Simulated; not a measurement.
# ScGa15N16: the cost of one run

Method: DFT PBEsol, scalar-relativistic, plane waves, PAW.

That is the level of the relaxation; later steps name their own.

## Step 1: The system as given

The structure is trigonal, space group P3m1 (No. 156). Conventional cell: a = 6.422 Å, b = 6.422 Å, c = 10.432 Å, α = 90.00°, β = 90.00°, γ = 120.00°. Sc (site symmetry 3m) is surrounded by 4 N at 1.96 to 1.97 Å. Around Ga (site symmetry 3m) lie 4 N at 1.96 to 1.97 Å. Around Ga (site symmetry m) lie 4 N at 1.96 to 1.97 Å. Only part of the 16 independent sites is listed.

Coordinates:

```
Sc Ga N
1.0
     6.42166    0.00000    0.00000
    -3.21083   -5.56132    0.00000
     0.00000    0.00000  -10.43217
Sc Ga N
1 15 16
Direct
  0.83333 0.16667 0.50000
  0.83333 0.16667 0.00000
  0.33333 0.16667 0.50000
  0.33333 0.16667 0.00000
  0.83333 0.66667 0.50000
  0.83333 0.66667 0.00000
  0.33333 0.66667 0.50000
  0.33333 0.66667 0.00000
  0.16667 0.33333 0.25000
  0.16667 0.33333 0.75000
  0.66667 0.33333 0.25000
  0.66667 0.33333 0.75000
  0.16667 0.83333 0.25000
  0.16667 0.83333 0.75000
  0.66667 0.83333 0.25000
  0.66667 0.83333 0.75000
  0.83333 0.16667 0.31250
  0.83333 0.16667 0.81250
  0.33333 0.16667 0.31250
  0.33333 0.16667 0.81250
  0.83333 0.66667 0.31250
  0.83333 0.66667 0.81250
  0.33333 0.66667 0.31250
  0.33333 0.66667 0.81250
  0.16667 0.33333 0.06250
  0.16667 0.33333 0.56250
  0.66667 0.33333 0.06250
  0.66667 0.33333 0.56250
  0.16667 0.83333 0.06250
  0.16667 0.83333 0.56250
  0.66667 0.83333 0.06250
  0.66667 0.83333 0.56250
```

(A quick probe on a coarse mesh, which set the mesh and smearing, is not shown.)

## Step 3: Coarse relaxation

The input, input.yaml:

```yaml
crystal:
  lattice:
    - [6.4216626, 0.0, 0.0]
    - [-3.2108313, -5.56132295, 0.0]
    - [0.0, 0.0, -10.43217264]
  atoms:
    - { symbol: Sc, position: [0.83333333, 0.16666667, 0.5] }
    - { symbol: Ga, position: [0.83333333, 0.16666667, 0.0] }
    - { symbol: Ga, position: [0.33333333, 0.16666667, 0.5] }
    - { symbol: Ga, position: [0.33333333, 0.16666667, 0.0] }
    - { symbol: Ga, position: [0.83333333, 0.66666667, 0.5] }
    - { symbol: Ga, position: [0.83333333, 0.66666667, 0.0] }
    - { symbol: Ga, position: [0.33333333, 0.66666667, 0.5] }
    - { symbol: Ga, position: [0.33333333, 0.66666667, 0.0] }
    - { symbol: Ga, position: [0.16666667, 0.33333333, 0.25] }
    - { symbol: Ga, position: [0.16666667, 0.33333333, 0.75] }
    - { symbol: Ga, position: [0.66666667, 0.33333333, 0.25] }
    - { symbol: Ga, position: [0.66666667, 0.33333333, 0.75] }
    - { symbol: Ga, position: [0.16666667, 0.83333333, 0.25] }
    - { symbol: Ga, position: [0.16666667, 0.83333333, 0.75] }
    - { symbol: Ga, position: [0.66666667, 0.83333333, 0.25] }
    - { symbol: Ga, position: [0.66666667, 0.83333333, 0.75] }
    - { symbol: "N", position: [0.83333333, 0.16666667, 0.3125] }
    - { symbol: "N", position: [0.83333333, 0.16666667, 0.8125] }
    - { symbol: "N", position: [0.33333333, 0.16666667, 0.3125] }
    - { symbol: "N", position: [0.33333333, 0.16666667, 0.8125] }
    - { symbol: "N", position: [0.83333333, 0.66666667, 0.3125] }
    - { symbol: "N", position: [0.83333333, 0.66666667, 0.8125] }
    - { symbol: "N", position: [0.33333333, 0.66666667, 0.3125] }
    - { symbol: "N", position: [0.33333333, 0.66666667, 0.8125] }
    - { symbol: "N", position: [0.16666667, 0.33333333, 0.0625] }
    - { symbol: "N", position: [0.16666667, 0.33333333, 0.5625] }
    - { symbol: "N", position: [0.66666667, 0.33333333, 0.0625] }
    - { symbol: "N", position: [0.66666667, 0.33333333, 0.5625] }
    - { symbol: "N", position: [0.16666667, 0.83333333, 0.0625] }
    - { symbol: "N", position: [0.16666667, 0.83333333, 0.5625] }
    - { symbol: "N", position: [0.66666667, 0.83333333, 0.0625] }
    - { symbol: "N", position: [0.66666667, 0.83333333, 0.5625] }
basis:
  ecutwfc: 420
kpoints:
  mp_grid: { grid: [6, 6, 2] }
hamiltonian:
  xc: pbesol
scf:
  occupations: { method: gaussian, width: 0.1 }
output:
  forces: true
  stress: true
  eigenvalues: true
relax:
  adjacent_minimum: "off"
  f_tol: 0.05
  max_steps: 80
  cell: { stress_tol: 0.5 }
```

On the command line:

```
> dft run input.yaml --threads 8 --pin off --max-ram 22528MiB --backend cpu --events-out ev --progress --plain --runs-dir out
```

**Question.** How long does this run take on 8 threads of Intel Xeon at 2.70GHz, shared host, and how much memory does it need?

About 91 s, with a peak of 2.8 GiB.
